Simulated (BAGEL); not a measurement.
# HF/6-31G(d) (density fitting with cc-pvqz-jkfit, spherical functions) run of C2H4Br2 (SMILES CC(Br)Br)

What is the vertical singlet–triplet gap of C2H4Br2 at HF/6-31G* (density fitting with cc-pvqz-jkfit, spherical functions)? 

Program for the calculation: BAGEL 1.2.2.

1 further run of the same task is left out (it didn't finish). Runs told in other sessions of the task aren't counted.

### Step 1. The molecule

C2H4Br2: 8 atoms, total charge 0, spin state singlet. As SMILES, `CC(Br)Br`. The coordinates come from a PBE0-D4/def2-TZVP relaxation.

Bond lengths: C1–C2 1.502 Å, C2–Br3 1.940 Å, C2–Br4 1.940 Å, C1–H5 1.090 Å, C1–H6 1.092 Å, C1–H7 1.092 Å, C2–H8 1.085 Å. Some angles: C1–C2–Br3 111.0°, C1–C2–Br4 111.0°, Br3–C2–Br4 110.9°, C1–C2–H8 113.1°, Br3–C2–H8 105.3°, Br4–C2–H8 105.3°, C2–C1–H5 110.9°, C2–C1–H6 109.6°, C2–C1–H7 109.6°, H5–C1–H6 108.8°.

### Step 2. A single-point energy at HF/6-31G(d) (density fitting with cc-pvqz-jkfit, spherical functions)

hf.json

```json
{ "bagel": [

{
  "title": "molecule",
  "basis": "6-31gs.json",
  "df_basis": "cc-pvqz-jkfit",
  "angstrom": true,
  "geometry": [
    { "atom": "C", "xyz": [    0.199360,    0.818440,    0.014520 ] },
    { "atom": "C", "xyz": [   -0.175820,   -0.630500,    0.141540 ] },
    { "atom": "Br", "xyz": [    1.284390,   -1.778920,   -0.417700 ] },
    { "atom": "Br", "xyz": [   -1.787320,   -1.022770,   -0.864950 ] },
    { "atom": "H", "xyz": [    0.413570,    1.075050,   -1.022920 ] },
    { "atom": "H", "xyz": [   -0.623500,    1.442730,    0.369140 ] },
    { "atom": "H", "xyz": [    1.086470,    1.021800,    0.618100 ] },
    { "atom": "H", "xyz": [   -0.397140,   -0.925810,    1.162270 ] }
  ]
},
{
  "title": "hf"
},
{
  "title": "print",
  "file": "orbitals.molden",
  "orbitals": true
}

]}
```

The basis set 6-31G* is read from a file made from the Basis Set Exchange's data (not shown).

Run with:

```sh
$ BAGEL_NUM_THREADS=1 BAGEL hf.json > hf.out
```

What it wrote:

```text
* using 1 threads per process

  ===============================================================
  ===============================================================

  *** Geometry ***

  { "atom" : "C", "xyz" : [      0.376736,      1.546627,      0.027439 ] },
  { "atom" : "C", "xyz" : [     -0.332252,     -1.191472,      0.267472 ] },
  { "atom" : "Br", "xyz" : [      2.427145,     -3.361672,     -0.789339 ] },
  { "atom" : "Br", "xyz" : [     -3.377545,     -1.932755,     -1.634519 ] },
  { "atom" : "H", "xyz" : [      0.781534,      2.031550,     -1.933039 ] },
  { "atom" : "H", "xyz" : [     -1.178244,      2.726365,      0.697574 ] },
  { "atom" : "H", "xyz" : [      2.053131,      1.930922,      1.168040 ] },
  { "atom" : "H", "xyz" : [     -0.750486,     -1.749527,      2.196372 ] },

  Number of auxiliary basis functions:      852

  Since a DF basis is specified, we compute 2- and 3-index integrals:
    o Being stored without compression. Storage requirement is 0.068 GB

  Number of basis functions:      100
  Number of electrons      :       86

    * METHOD: MOLECULE                             0.99

  *** RHF ***

  === Nuclear Repulsion ===
   476.5285427093

      * DIIS with orbital gradients will be used.

  === RHF iteration (6-31gs.json) ===
      0      -5222.18323489          0.00886682           0.42
      1      -5222.24714978          0.00420981           0.41
      2      -5222.25942688          0.00131532           0.41
      3      -5222.26116517          0.00033767           0.41
      4      -5222.26128457          0.00007669           0.40
      5      -5222.26129883          0.00002431           0.40
      6      -5222.26130027          0.00000587           0.40
      7      -5222.26130036          0.00000203           0.40
      8      -5222.26130037          0.00000043           0.40
      9      -5222.26130037          0.00000015           0.40
     10      -5222.26130037          0.00000007           0.40
     11      -5222.26130037          0.00000002           0.40
     12      -5222.26130037          0.00000001           0.40
    * SCF iteration converged.

    * Permanent dipole moment:
           (   -0.086729,    -0.678130,    -0.550809) a.u.

    * METHOD: HF                                   5.86

    * METHOD: PRINT                                0.02

  ===============================================================
```

Run time: 7.2 s. Hardware: 1 thread of Arm Neoverse V2, shared host; peak memory 0.28 GiB.

### Step 3. The triplet at the same level

input.json

```json
{ "bagel": [

{
  "title": "molecule",
  "basis": "6-31gs.json",
  "df_basis": "cc-pvqz-jkfit",
  "angstrom": true,
  "geometry": [
    { "atom": "C", "xyz": [       0.199360,       0.818440,       0.014520 ] },
    { "atom": "C", "xyz": [      -0.175820,      -0.630500,       0.141540 ] },
    { "atom": "Br", "xyz": [       1.284390,      -1.778920,      -0.417700 ] },
    { "atom": "Br", "xyz": [      -1.787320,      -1.022770,      -0.864950 ] },
    { "atom": "H", "xyz": [       0.413570,       1.075050,      -1.022920 ] },
    { "atom": "H", "xyz": [      -0.623500,       1.442730,       0.369140 ] },
    { "atom": "H", "xyz": [       1.086470,       1.021800,       0.618100 ] },
    { "atom": "H", "xyz": [      -0.397140,      -0.925810,       1.162270 ] }
  ]
},

{ "title": "uhf", "nopen": 2 },

{ "title": "print", "file": "orbitals.molden", "orbitals": true }

]}
```

The basis set 6-31G* is read from a file made from the Basis Set Exchange's data (not shown).

Run with:

```sh
$ BAGEL_NUM_THREADS=1 BAGEL input.json > input.out
```

What it wrote:

```text
* using 1 threads per process

  ===============================================================
  ===============================================================

  *** Geometry ***

  { "atom" : "C", "xyz" : [      0.376736,      1.546627,      0.027439 ] },
  { "atom" : "C", "xyz" : [     -0.332252,     -1.191472,      0.267472 ] },
  { "atom" : "Br", "xyz" : [      2.427145,     -3.361672,     -0.789339 ] },
  { "atom" : "Br", "xyz" : [     -3.377545,     -1.932755,     -1.634519 ] },
  { "atom" : "H", "xyz" : [      0.781534,      2.031550,     -1.933039 ] },
  { "atom" : "H", "xyz" : [     -1.178244,      2.726365,      0.697574 ] },
  { "atom" : "H", "xyz" : [      2.053131,      1.930922,      1.168040 ] },
  { "atom" : "H", "xyz" : [     -0.750486,     -1.749527,      2.196372 ] },

  Number of auxiliary basis functions:      852

  Since a DF basis is specified, we compute 2- and 3-index integrals:
    o Being stored without compression. Storage requirement is 0.068 GB

  Number of basis functions:      100
  Number of electrons      :       86

    * METHOD: MOLECULE                             0.94

  *** Open-shell HF ***

  === Nuclear Repulsion ===
   476.5285427093

      * DIIS with orbital gradients will be used.

  === UHF iteration (6-31gs.json) ===
      0      -5221.94221909          0.01533985           0.79
      1      -5222.00995356          0.00591637           0.76
      2      -5222.02123445          0.00293204           0.76
      3      -5222.02442876          0.00113192           0.77
      4      -5222.02617945          0.00051125           0.76
      5      -5222.02663490          0.00027042           0.78
      6      -5222.02683443          0.00007170           0.76
      7      -5222.02685112          0.00004785           0.77
      8      -5222.02686217          0.00004026           0.78
      9      -5222.02687488          0.00003392           0.78
     10      -5222.02688928          0.00002964           0.78
     11      -5222.02689876          0.00002701           0.78
     12      -5222.02690893          0.00002424           0.78
     13      -5222.02693148          0.00001636           0.79
     14      -5222.02693931          0.00001476           0.77
     15      -5222.02694019          0.00001674           0.77
     16      -5222.02694012          0.00001098           0.77
     17      -5222.02694139          0.00000573           0.77
     18      -5222.02694180          0.00000372           0.78
     19      -5222.02694187          0.00000264           0.78
     20      -5222.02694195          0.00000160           0.79
     21      -5222.02694196          0.00000123           0.79
     22      -5222.02694196          0.00000129           0.79
     23      -5222.02694196          0.00000123           0.80
     24      -5222.02694196          0.00000135           0.79
     25      -5222.02694196          0.00000104           0.79
     26      -5222.02694195          0.00000064           0.79
     27      -5222.02694195          0.00000049           0.79
     28      -5222.02694196          0.00000040           0.79
     29      -5222.02694196          0.00000041           0.79
     30      -5222.02694196          0.00000041           0.79
     31      -5222.02694196          0.00000043           0.78
     32      -5222.02694196          0.00000040           0.77
     33      -5222.02694196          0.00000042           0.78
     34      -5222.02694195          0.00000029           0.78
     35      -5222.02694195          0.00000028           0.78
     36      -5222.02694195          0.00000028           0.78
     37      -5222.02694195          0.00000027           0.79
     38      -5222.02694195          0.00000028           0.78
     39      -5222.02694195          0.00000029           0.79
     40      -5222.02694195          0.00000028           0.77
     41      -5222.02694195          0.00000028           0.78
     42      -5222.02694195          0.00000028           0.76
     43      -5222.02694195          0.00000028           0.78
     44      -5222.02694195          0.00000029           0.78
     45      -5222.02694195          0.00000023           0.78
     46      -5222.02694195          0.00000017           0.79
     47      -5222.02694195          0.00000013           0.79
     48      -5222.02694196          0.00000011           0.79
     49      -5222.02694196          0.00000009           0.80
     50      -5222.02694196          0.00000010           0.79
     51      -5222.02694196          0.00000010           0.79
     52      -5222.02694196          0.00000008           0.78
     53      -5222.02694196          0.00000007           0.78
     54      -5222.02694196          0.00000007           0.78
     55      -5222.02694196          0.00000007           0.80
     56      -5222.02694196          0.00000007           0.80
     57      -5222.02694196          0.00000007           0.79
     58      -5222.02694196          0.00000007           0.79
     59      -5222.02694196          0.00000007           0.79
     60      -5222.02694196          0.00000006           0.78
     61      -5222.02694196          0.00000005           0.78
     62      -5222.02694196          0.00000003           0.77
     63      -5222.02694196          0.00000002           0.77
     64      -5222.02694196          0.00000001           0.78
     65      -5222.02694196          0.00000001           0.77
    * SCF iteration converged.

    * S^2 (UHF) is 2.0328

    * Permanent dipole moment:
           (   -0.087073,    -0.670023,    -0.534841) a.u.

    * METHOD: UHF                                 52.19

    * METHOD: PRINT                                0.02

  ===============================================================
```

Wall time 53 s (1 thread of Arm Neoverse V2, shared host); peak memory 0.28 GiB.

### Step 4. Results

At HF/6-31G* (density fitting with cc-pvqz-jkfit, spherical functions):

| quantity | value |
| --- | --- |
| singlet: total energy | -5222.26130 Eh |
| singlet: dipole moment | 2.23 D |
| singlet: HOMO energy | -10.83 eV |
| singlet: LUMO energy | 2.99 eV |
| singlet: HOMO–LUMO gap | 13.82 eV |
| triplet: total energy | -5222.02694 Eh |
| triplet: dipole moment | 2.19 D |
| triplet: ⟨S²⟩ | 2.033 |
| vertical energy of the triplet above the singlet | 6.377 eV |

What this shows: At this shape the triplet lies 6.38 eV (147 kcal/mol) above the singlet.
